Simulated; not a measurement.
# Si2As: what a guessed cell relaxes into, part 3 of 4

The task: take a trial cell of Si2As to zero force and stress, then test the end with a random kick.

DFT PBE, scalar-relativistic, plane waves, PAW. Earlier steps stand in the parts before.

## 7. Kicked and relaxed without symmetry

Atoms are moved at random (σ = 0.1 Å a coordinate) and the cell is strained at random (σ = 1.5 % a component).

input.yaml

```yaml
crystal:
  lattice:
    - [3.3709349093, 0.004372432, 0.0309610887]
    - [0.004372432, 3.3510504429, 0.0163967451]
    - [0.1915495648, 0.1014431184, 20.225784763]
  atoms:
    - { symbol: Si, position: [0.5438919751, 0.0454991871, 0.3923200616] }
    - { symbol: Si, position: [0.5017915363, 0.0222582775, 0.8951280357] }
    - { symbol: Si, position: [0.9993915473, 0.3846514095, 0.0931962538] }
    - { symbol: Si, position: [1.0199761876, 0.4798293406, 0.6154924226] }
    - { symbol: Si, position: [0.5125313512, -0.018144786, 0.0471480725] }
    - { symbol: Si, position: [0.5211404044, 0.0139880863, 0.5524633295] }
    - { symbol: Si, position: [0.024530524, 0.5032700351, 0.4514124456] }
    - { symbol: Si, position: [0.0117868626, 0.4763302183, 0.9531135978] }
    - { symbol: As, position: [0.4788917673, -0.010966394, 0.1677747296] }
    - { symbol: As, position: [0.463682271, 0.0126413682, 0.6745176232] }
    - { symbol: As, position: [0.9501545777, 0.5760330692, 0.3278369127] }
    - { symbol: As, position: [0.9722309956, 0.5146101883, 0.8295965154] }
basis:
  ecutwfc: 420
kpoints:
  mp_grid: { grid: [6, 6, 1] }
hamiltonian:
  xc: pbe
scf:
  occupations: { method: gaussian, width: 0.2 }
  lower_state_search: "off"
output:
  forces: true
  stress: true
  eigenvalues: true
relax:
  adjacent_minimum: "off"
  f_tol: 0.025
  max_steps: 60
  cell: { stress_tol: 0.25 }
```

Launch:

```
$ dft run input.yaml --threads 1 --pin off --max-ram 2560MiB --backend cpu --events-out ev --progress --plain --runs-dir out
```

Output:

```text
Warning: RAYON_NUM_THREADS=1 ignored (pool sized by the plan → 1); use --threads N
Engine: dft, x86_64-unknown-linux-gnu
Pseudopotentials: kind: paw
Pseudopotential: Si, paw, valence charge 4, recommended cutoff 420 eV (normal), Si.paw
Pseudopotential: As, paw, valence charge 15, recommended cutoff 420 eV (normal), As.paw
Functional definition: PBE
  parameter kappa = 0.804
  parameter beta = 0.06672455060314922
  exchange = pbe_x(kappa = kappa, mu = beta*pi^2/3)
  correlation = pbe_c(beta = beta)
Crystal: 12 atoms, lattice volume = 228.448 Å³
Basis set: ecut = 420 eV, 4469 PW (Γ), exchange–correlation on 48×48×288 points (8 copies of the dense FFT grid, shifted against one another)
Bands: 58, of which v1, the nominal top of the filled ones, is band 46 counted from 1 (45 counted from 0)
Symmetry: 1 space group operations
Space group: P1 (ITA 1), of the structure as read, at distance tolerance 6.1e-5 Å
k-points: 20 of 36 (time reversal used)
Non-local potential: Si, projectors of the file, l = 0: 2, l = 1: 2, l = 2: 2
Non-local potential: As, projectors of the file, l = 0: 2, l = 1: 2, l = 2: 3, l = 3: 1
PAW form: soft (Blöchl's): semilocal exchange-correlation on the pseudo side does not see the compensation charge
PAW one-centre angular grid: Si, 110 points (default); XC on 64 Gauss nodes
PAW one-centre angular grid: As, 590 points (default); XC on 64 Gauss nodes
Initial density: superposition of atomic densities (neutral atoms: chi_scale 0, normalization atom), corrected by the library's trained network
Initial wavefunctions: pseudopotential atomic-orbital guess
Functional: x = pbe(κ = 0.804, μ = 0.2195149727645171), c = pbe(β = 0.06672455060314922)
SCF iter   1: F=—  HF=-24505.004771 eV  |F-HF|=—  |Δ(HF+E_count)|=         —  Δρ=4.28e-3  dr2=4.02e-1  ethr=1.77e-3  ⟨swp⟩=6.5  Hψ=4642  notcnv=0
preconditioner: auto → Kerker (q_TF=auto, 2.345 Å⁻¹)  [metal: Δε(μ)=0.022 eV  Ē_g=7.740 eV  σ=0.200 eV  W_gap=0.06  n_scr=50 (ndim 8)  ℏωp=17.7 eV  f_vac=0.000  D(μ)=3.93/eV (n_scr^D=10)]
SCF iter   2: F=—  HF=-24504.988509 eV  |F-HF|=—  |Δ(HF+E_count)|=   1.63e-2  Δρ=2.46e-3  dr2=1.75e-1  ethr=4.37e-4  ⟨swp⟩=1.0  Hψ=1340  notcnv=0
SCF iter   3: F=—  HF=-24504.979929 eV  |F-HF|=—  |Δ(HF+E_count)|=   8.58e-3  Δρ=5.95e-4  dr2=1.09e-2  ethr=1.90e-4  ⟨swp⟩=1.8  Hψ=1155  notcnv=0
SCF iter   4: F=—  HF=-24504.979558 eV  |F-HF|=—  |Δ(HF+E_count)|=   3.71e-4  Δρ=3.23e-4  dr2=1.71e-3  ethr=1.19e-5  ⟨swp⟩=2.0  Hψ=1340  notcnv=0
SCF iter   5: F=—  HF=-24504.979304 eV  |F-HF|=—  |Δ(HF+E_count)|=   2.54e-4  Δρ=1.72e-4  dr2=4.93e-4  ethr=1.86e-6  ⟨swp⟩=2.0  Hψ=1685  notcnv=0
SCF iter   6: F=—  HF=-24504.979287 eV  |F-HF|=—  |Δ(HF+E_count)|=   1.68e-5  Δρ=5.96e-5  dr2=4.08e-5  ethr=5.36e-7  ⟨swp⟩=2.0  Hψ=1193  notcnv=0
SCF iter   7: F=—  HF=-24504.979275 eV  |F-HF|=—  |Δ(HF+E_count)|=   1.20e-5  Δρ=2.43e-5  dr2=1.18e-5  ethr=4.44e-8  ⟨swp⟩=2.0  Hψ=2041  notcnv=0
SCF iter   8: F=—  HF=-24504.979274 eV  |F-HF|=—  |Δ(HF+E_count)|=   1.72e-6  Δρ=1.35e-5  dr2=2.89e-6  ethr=1.29e-8  ⟨swp⟩=2.0  Hψ=1939  notcnv=0
SCF iter   9: F=—  HF=-24504.979273 eV  |F-HF|=—  |Δ(HF+E_count)|=   2.51e-7  Δρ=4.31e-6  dr2=4.51e-7  ethr=3.14e-9  ⟨swp⟩=2.2  Hψ=1894  notcnv=0
SCF iter  10: F=-24504.979273 eV  HF=-24504.979273 eV  |F-HF|=8.66e-8  |Δ(HF+E_count)|=   1.00e-9  Δρ=1.73e-6  dr2=8.51e-8  ethr=1.09e-10  ⟨swp⟩=11.1  Hψ=4768  notcnv=0
SCF 1 converged in 10 iterations: F = -24504.979273 eV  dr2 = 8.51e-8
relax step   1: F+E_penalty+E_count = -24504.97927326 eV  Δ(F+E_penalty+E_count) = +0.000e0 eV  max|allowed force component| = 1.240e0 eV/Å  Δτ_max = 0.0000 Å  P = -0.184 GPa  Ω = 228.448 Å³  (10 SCF iters, dr2 threshold 1.00e-7 eV, accepted)
[... from here on, the SCF cycles and remarks between the steps are left out ...]
relax step   2: F+E_penalty+E_count = -24505.40663653 eV  Δ(F+E_penalty+E_count) = -4.274e-1 eV  max|allowed force component| = 7.869e-1 eV/Å  Δτ_max = 0.1944 Å  P = +2.560 GPa  Ω = 213.964 Å³  energy of the carried Pulay correction = +2.149e-3 eV  (9 SCF iters, dr2 threshold 1.20e-6 eV, accepted)
relax step   3: F+E_penalty+E_count = -24505.60173090 eV  Δ(F+E_penalty+E_count) = -1.951e-1 eV  max|allowed force component| = 3.950e-1 eV/Å  Δτ_max = 0.0987 Å  P = +1.256 GPa  Ω = 217.170 Å³  energy of the carried Pulay correction = +1.662e-3 eV  (8 SCF iters, dr2 threshold 1.20e-6 eV, accepted)
relax step   4: F+E_penalty+E_count = -24505.64428439 eV  Δ(F+E_penalty+E_count) = -4.255e-2 eV  max|allowed force component| = 3.387e-1 eV/Å  Δτ_max = 0.1388 Å  P = +0.128 GPa  Ω = 221.195 Å³  energy of the carried Pulay correction = +1.059e-3 eV  (8 SCF iters, dr2 threshold 1.20e-6 eV, accepted)
relax step   5: F+E_penalty+E_count = -24505.65032676 eV  Δ(F+E_penalty+E_count) = -6.042e-3 eV  max|allowed force component| = 5.089e-1 eV/Å  Δτ_max = 0.2000 Å  P = -1.068 GPa  Ω = 223.181 Å³  energy of the carried Pulay correction = +7.656e-4 eV  (8 SCF iters, dr2 threshold 1.20e-6 eV, accepted)
relax step   6: F+E_penalty+E_count = -24505.72518903 eV  Δ(F+E_penalty+E_count) = -7.486e-2 eV  max|allowed force component| = 4.101e-2 eV/Å  Δτ_max = 0.0922 Å  P = +0.049 GPa  Ω = 219.599 Å³  energy of the carried Pulay correction = +1.297e-3 eV  (7 SCF iters, dr2 threshold 1.20e-6 eV, accepted)
relax step   7: F+E_penalty+E_count = -24505.73523473 eV  Δ(F+E_penalty+E_count) = -1.005e-2 eV  max|allowed force component| = 1.327e-2 eV/Å  Δτ_max = 0.0577 Å  P = -0.077 GPa  Ω = 219.285 Å³  energy of the carried Pulay correction = +1.344e-3 eV  (6 SCF iters, dr2 threshold 1.20e-6 eV, accepted)
relax step   8: F+E_penalty+E_count = -24505.73670621 eV  Δ(F+E_penalty+E_count) = -1.471e-3 eV  max|allowed force component| = 2.675e-2 eV/Å  Δτ_max = 0.0213 Å  P = +0.027 GPa  Ω = 218.364 Å³  energy of the carried Pulay correction = +1.482e-3 eV  (6 SCF iters, dr2 threshold 1.67e-7 eV, accepted)
relax step   9: F+E_penalty+E_count = -24505.73986613 eV  Δ(F+E_penalty+E_count) = -3.160e-3 eV  max|allowed force component| = 8.493e-3 eV/Å  Δτ_max = 0.0402 Å  P = +0.048 GPa  Ω = 216.782 Å³  energy of the carried Pulay correction = +1.720e-3 eV  (8 SCF iters, dr2 threshold 4.47e-8 eV, accepted)
relax step  10: F+E_penalty+E_count = -24505.76600145 eV  Δ(F+E_penalty+E_count) = -2.614e-2 eV  max|allowed force component| = 6.992e-2 eV/Å  Δτ_max = 0.1930 Å  P = +0.330 GPa  Ω = 210.076 Å³  energy of the carried Pulay correction = +2.751e-3 eV  (9 SCF iters, accepted)
relax step  11: F+E_penalty+E_count = -24505.75654068 eV  Δ(F+E_penalty+E_count) = +9.461e-3 eV  max|allowed force component| = 1.689e-1 eV/Å  Δτ_max = 0.1950 Å  P = +1.165 GPa  Ω = 203.651 Å³  energy of the carried Pulay correction = +3.768e-3 eV  (7 SCF iters, dr2 threshold 1.20e-6 eV, rejected (line search))
relax step  12: F+E_penalty+E_count = -24505.77796641 eV  Δ(F+E_penalty+E_count) = -1.196e-2 eV  max|allowed force component| = 7.365e-2 eV/Å  Δτ_max = 0.0930 Å  P = -0.413 GPa  Ω = 210.332 Å³  energy of the carried Pulay correction = +2.711e-3 eV  (10 SCF iters, accepted)
relax step  13: F+E_penalty+E_count = -24505.78831012 eV  Δ(F+E_penalty+E_count) = -1.034e-2 eV  max|allowed force component| = 7.141e-2 eV/Å  Δτ_max = 0.0956 Å  P = -0.207 GPa  Ω = 208.810 Å³  energy of the carried Pulay correction = +2.949e-3 eV  (7 SCF iters, dr2 threshold 1.20e-6 eV, accepted)
relax step  14: F+E_penalty+E_count = -24505.79734241 eV  Δ(F+E_penalty+E_count) = -9.032e-3 eV  max|allowed force component| = 2.749e-2 eV/Å  Δτ_max = 0.0944 Å  P = +0.112 GPa  Ω = 209.475 Å³  energy of the carried Pulay correction = +2.844e-3 eV  (7 SCF iters, dr2 threshold 1.20e-6 eV, accepted)
relax step  15: F+E_penalty+E_count = -24505.79767437 eV  Δ(F+E_penalty+E_count) = -3.320e-4 eV  max|allowed force component| = 7.952e-2 eV/Å  Δτ_max = 0.0613 Å  P = -0.027 GPa  Ω = 209.826 Å³  energy of the carried Pulay correction = +2.790e-3 eV  (6 SCF iters, dr2 threshold 6.54e-7 eV, accepted)
relax step  16: F+E_penalty+E_count = -24505.79695972 eV  Δ(F+E_penalty+E_count) = +7.147e-4 eV  max|allowed force component| = 6.350e-2 eV/Å  Δτ_max = 0.1269 Å  P = -0.043 GPa  Ω = 209.659 Å³  energy of the carried Pulay correction = +2.816e-3 eV  (7 SCF iters, dr2 threshold 3.95e-7 eV, rejected (line search))
relax step  17: F+E_penalty+E_count = -24505.80081677 eV  Δ(F+E_penalty+E_count) = -3.142e-3 eV  max|allowed force component| = 5.569e-3 eV/Å  Δτ_max = 0.0261 Å  P = +0.019 GPa  Ω = 209.811 Å³  energy of the carried Pulay correction = +2.792e-3 eV  (9 SCF iters, accepted)
relax step  18: F+E_penalty+E_count = -24505.80089668 eV  Δ(F+E_penalty+E_count) = -7.991e-5 eV  max|allowed force component| = 1.088e-2 eV/Å  Δτ_max = 0.0259 Å  P = -0.003 GPa  Ω = 210.305 Å³  energy of the carried Pulay correction = +2.715e-3 eV  (8 SCF iters, accepted)
relax step  19: F+E_penalty+E_count = -24505.80047495 eV  Δ(F+E_penalty+E_count) = +4.217e-4 eV  max|allowed force component| = 1.089e-2 eV/Å  Δτ_max = 0.0000 Å  P = -0.002 GPa  Ω = 210.305 Å³  stress off target by 1.00e-1 GPa  SCF on the basis re-selected at this cell (its energy is not comparable with the rows above)  (4 SCF iters)
basis re-selected at this cell: Δ(F+E_penalty+E_count) = +4.217e-4 eV, ΔP = +0.001 GPa vs the last step (what re-selecting the basis moved, of the pressure what is left beyond the Pulay correction that the steps carried, after the strain that the cell walked since its last selection, with what the two solves' SCF thresholds leave and, on support functions, any second-order correction that the steps lacked; it is no measure of the basis error at this ecutwfc). The dense FFT grid was sized anew with the basis: this SCF ran on 24×24×135 points, the steps before it on 24×24×144, so part of this shift can come from that change (see relax.cell in the input reference). This SCF's stress stands 1.00e-1 GPa from its target on what of the cell is left free (relax.cell.stress_tol is 2.50e-1 GPa) and its largest allowed force component is 1.09e-2 eV/Å (relax.f_tol is 2.50e-2 eV/Å): within both
SCF converged after 4 iterations
Free energy (F): -24505.800475 eV
Harris-Foulkes:  -24505.800475 eV  (|F-HF|=4.58e-10)
Internal energy: -24505.758675 eV  (E = F + TS)
E sigma→0 (E₀):  -24505.779575 eV
Entropy (-TS):   -0.041800 eV (-3.483 meV/atom)
Fermi energy:    9.825616 eV
--- Per-component energies (eV) ---
  E_band       = -819.400941
  E_kinetic    = 733.877148
  E_local      = -8774.159502  (includes V_loc(G=0)·N_el)
  E_nonlocal   = -2480.423740
  E_hartree    = 4740.422344
  E_xc         = -763.494267
  E_vxc        = -697.383032  (∫ρ·V_xc dr)
  E_paw        = -11434.683582  (= ΣΔE_a)
  E_vpaw       = 917.840134  (= ΣTr[D̂ρ^β])
  E_aug_tail   = 0.000094  (compensation charges beyond the density's cutoff)
  E_ewald      = -6527.297171
  E_smearing   = -0.041800  (= −TS)
  E_closure    = 0.000000  (closes the sum)
  Σ components = -24505.800475   (vs F -24505.800475, Δ=0.00e0)
--- Forces (eV/Å), atoms counted from 1 ---
  atom   1  Si     0.00053930    -0.00351696    -0.00142317
  atom   2  Si     0.00071690    -0.00201572     0.00204225
  atom   3  Si    -0.00106441     0.00374349    -0.00081074
  atom   4  Si    -0.00207977     0.00429790     0.00150177
  atom   5  Si     0.00070813    -0.00160613     0.00440606
  atom   6  Si     0.00120398     0.00054801     0.00061850
  atom   7  Si    -0.00051918    -0.00095107    -0.00043900
  atom   8  Si    -0.00042934     0.00156526    -0.00537660
  atom   9  As     0.00034721    -0.00325113     0.01033192
  atom  10  As     0.00042947    -0.00458749     0.00718049
  atom  11  As     0.00049117     0.00411674    -0.00714574
  atom  12  As    -0.00034348     0.00165712    -0.01088603
  max |Σ_I F_I| component: 2.93e-7 eV/Å
--- Stress (GPa, compression-positive) ---
        0.006390       0.019229      -0.005836
        0.019229      -0.096665       0.005769
       -0.005836       0.005769       0.083020
  P = ⅓ Tr σ = -0.0024 GPa (-0.024 kbar)
--- Band table (eV; the first three rows and the last of 20) ---
  k-point 0: bands = ["-25.9482", "-25.9480", "-25.9465", "-25.9465", "-25.9374", "-25.9372", "-25.9358", "-25.9357", "-25.9300", "-25.9298", "-25.9298", "-25.9296", "-25.9271", "-25.9270", "-25.9266", "-25.9265", "-25.9249", "-25.9247", "-25.9230", "-25.9229", "-4.5293", "-4.3979", "-4.1158", "-3.8839", "-1.9578", "-1.6425", "0.6923", "1.3803", "3.5878", "4.9378", "6.6844", "8.1221", "8.1330", "8.1803", "8.2024", "8.5201", "8.7220", "8.7304", "8.8524", "8.8884", "9.0408", "9.4160", "9.6564", "9.9396", "10.3062", "10.5720", "10.5745", "10.7938", "10.8156", "12.0194", "12.0720", "12.0766", "12.1830", "12.4140", "13.1357", "13.1671", "13.3578", "13.3670"]
[... 3 lines left out ...]
--- Relaxed structure (18 steps of the walk, 16 accepted, 1 SCFs on fresh bases) ---
  F+E_penalty+E_count = -24505.80047495 eV   max|allowed force component| = 1.089e-2 eV/Å   (the final SCF, on the basis selected at the relaxed cell)
  cell:  # Å, volume = 210.3050 Å³
    - [3.2663396783872978, 0.000902250812610984, 0.001295922849860194]
    - [-0.0016161756126713226, 3.257748902403579, 0.2755175168622047]
    - [0.008432785865815279, 1.6640507776668823, 19.904539291060875]
  atoms:
    - { symbol: Si, position: [0.4996934529176101, 0.09832840203731313, 0.3924367794450213] }
    - { symbol: Si, position: [0.5002644456755488, 0.0977525892347853, 0.8923769086883894] }
    - { symbol: Si, position: [0.9998063080764243, 0.40174692440026494, 0.10762719592313726] }
    - { symbol: Si, position: [1.0003690174723818, 0.4020354573861953, 0.6075439669787728] }
    - { symbol: Si, position: [0.4999518615250088, -0.02920922727362435, 0.035612450069210724] }
    - { symbol: Si, position: [0.5000990511945806, -0.028918820855512534, 0.5356939362388987] }
    - { symbol: Si, position: [-0.0001784765398950192, 0.5293703351683904, 0.4642841619604867] }
    - { symbol: Si, position: [3.6756776268734824e-5, 0.528565489834546, 0.9644261615501745] }
    - { symbol: As, position: [0.4992634147273121, -0.16652122023833646, 0.17320773906654818] }
    - { symbol: As, position: [0.49964272381327546, -0.1662627457522506, 0.6732252416002174] }
    - { symbol: As, position: [1.0002419033703636, 0.6666779850339591, 0.32675667792846014] }
    - { symbol: As, position: [1.0008095410911193, 0.6664348311242707, 0.8268087805506822] }
```

Wall time 3.8 min (1 thread of Intel Xeon 6975P-C (Granite Rapids), shared host); peak memory 0.59 GiB.

The steps of the relaxation:

| step | energy from step 1 (eV/cell) | largest force component (eV/Å) | pressure (GPa) | volume (Å³) |
| --- | --- | --- | --- | --- |
| 1 | 0.0000 | 1.2402 | -0.18 | 228.45 |
| 2 | -0.4274 | 0.7869 | 2.56 | 213.96 |
| 3 | -0.6225 | 0.3950 | 1.26 | 217.17 |
| 4 | -0.6650 | 0.3387 | 0.13 | 221.20 |
| 5 | -0.6711 | 0.5089 | -1.07 | 223.18 |
| 6 | -0.7459 | 0.0410 | 0.05 | 219.60 |
| 7 | -0.7560 | 0.0133 | -0.08 | 219.29 |
| 8 | -0.7574 | 0.0267 | 0.03 | 218.36 |
| 9 | -0.7606 | 0.0085 | 0.05 | 216.78 |
| 10 | -0.7867 | 0.0699 | 0.33 | 210.08 |
| 11 | -0.7773 | 0.1689 | 1.17 | 203.65 |
| 12 | -0.7987 | 0.0736 | -0.41 | 210.33 |
| 13 | -0.8090 | 0.0714 | -0.21 | 208.81 |
| 14 | -0.8181 | 0.0275 | 0.11 | 209.47 |
| 15 | -0.8184 | 0.0795 | -0.03 | 209.83 |
| 16 | -0.8177 | 0.0635 | -0.04 | 209.66 |
| 17 | -0.8215 | 0.0056 | 0.02 | 209.81 |
| 18 | -0.8216 | 0.0109 | 0.00 | 210.30 |
| 19 | -0.8212 | 0.0109 | 0.00 | 210.30 |

Step 1 is the start. Step 19 repeats the geometry before it on a plane-wave basis chosen anew for that cell, so its energy need not be comparable with the rows above. Steps 11, 16 were tried and not accepted.

|  | before | after | change |
| --- | --- | --- | --- |
| a (Å) | 3.371 | 3.266 | -3.1 % |
| b (Å) | 3.351 | 3.269 | -2.4 % |
| c (Å) | 20.227 | 19.974 | -1.3 % |
| α (°) | 89.43 | 80.39 | -10.1 % |
| β (°) | 88.93 | 89.95 | +1.1 % |
| γ (°) | 89.85 | 90.01 | +0.2 % |
| volume (Å³/atom) | 19.04 | 17.53 | -7.9 % |
| shortest distance (Å) | 2.340 | 2.643 | +12.9 % |
| space group (0.01 Å) | P1 | P-1 | changed |

Change from the reference: -14.0 meV/atom, -3.8 % in volume. At a tolerance of 0.1 Å, which suits this loose relaxation, its space group is P2_1/m. The end is relaxed again on a finer mesh, to see whether the gain is real. In a metal a coarse mesh leaves noise of tens of meV/atom between unlike cells.

## 8. The kicked end on a coarse mesh

The end of the kicked run is made exact in the group found at a tolerance of 0.05 Å and reduced to its primitive cell.

input.yaml

```yaml
crystal:
  lattice:
    - [3.269379211, 0.0, 0.0]
    - [0.0, 3.2663400601, 0.0]
    - [-1.6016168467, 0.0, 9.8467519426]
  atoms:
    - { symbol: Si, position: [0.6327727517, 0.25, 0.2848144686] }
    - { symbol: Si, position: [0.3672272483, 0.75, 0.7151855314] }
    - { symbol: Si, position: [0.7921609301, 0.25, 0.5713071667] }
    - { symbol: Si, position: [0.2078390699, 0.75, 0.4286928333] }
    - { symbol: As, position: [0.9299595656, 0.25, 0.8464337611] }
    - { symbol: As, position: [0.0700404344, 0.75, 0.1535662389] }
basis:
  ecutwfc: 420
kpoints:
  mp_grid: { grid: [6, 6, 2] }
hamiltonian:
  xc: pbe
scf:
  occupations: { method: gaussian, width: 0.1 }
  lower_state_search: "off"
output:
  forces: true
  stress: true
  eigenvalues: true
```

Launch:

```
$ dft run input.yaml --threads 1 --pin off --max-ram 2560MiB --backend cpu --events-out ev --progress --plain --runs-dir out
```

Output, shortened:

```text
Warning: RAYON_NUM_THREADS=1 ignored (pool sized by the plan → 1); use --threads N
[...]
[... 4 set-up lines as earlier in the session ...]
[...]
Crystal: 6 atoms, lattice volume = 105.153 Å³
[...]
  atom   3  Si    -0.09751988    -0.00000000    -0.01121490
  atom   4  Si     0.09751988     0.00000000     0.01121490
  atom   5  As    -0.01602453    -0.00000000     0.01194047
  atom   6  As     0.01602453     0.00000000    -0.01194047
[...]
--- Stress (GPa, compression-positive) ---
       -0.157976       0.000000      -0.398647
        0.000000       0.074790       0.000000
       -0.398646       0.000000       0.213437
  P = ⅓ Tr σ = 0.0434 GPa (0.434 kbar)
--- Band table (eV; the first three rows and the last of 32) ---
[...]
```

Run time: 2.9 s. Hardware: 1 thread of Intel Xeon 6975P-C (Granite Rapids), shared host; peak memory 0.43 GiB.

The probe gives pressure 0.0 GPa, largest force 0.10 eV/Å, gap on this mesh none (metal). The relaxation goes to the converged mesh at once.

(Continued in part 4 of 4.)
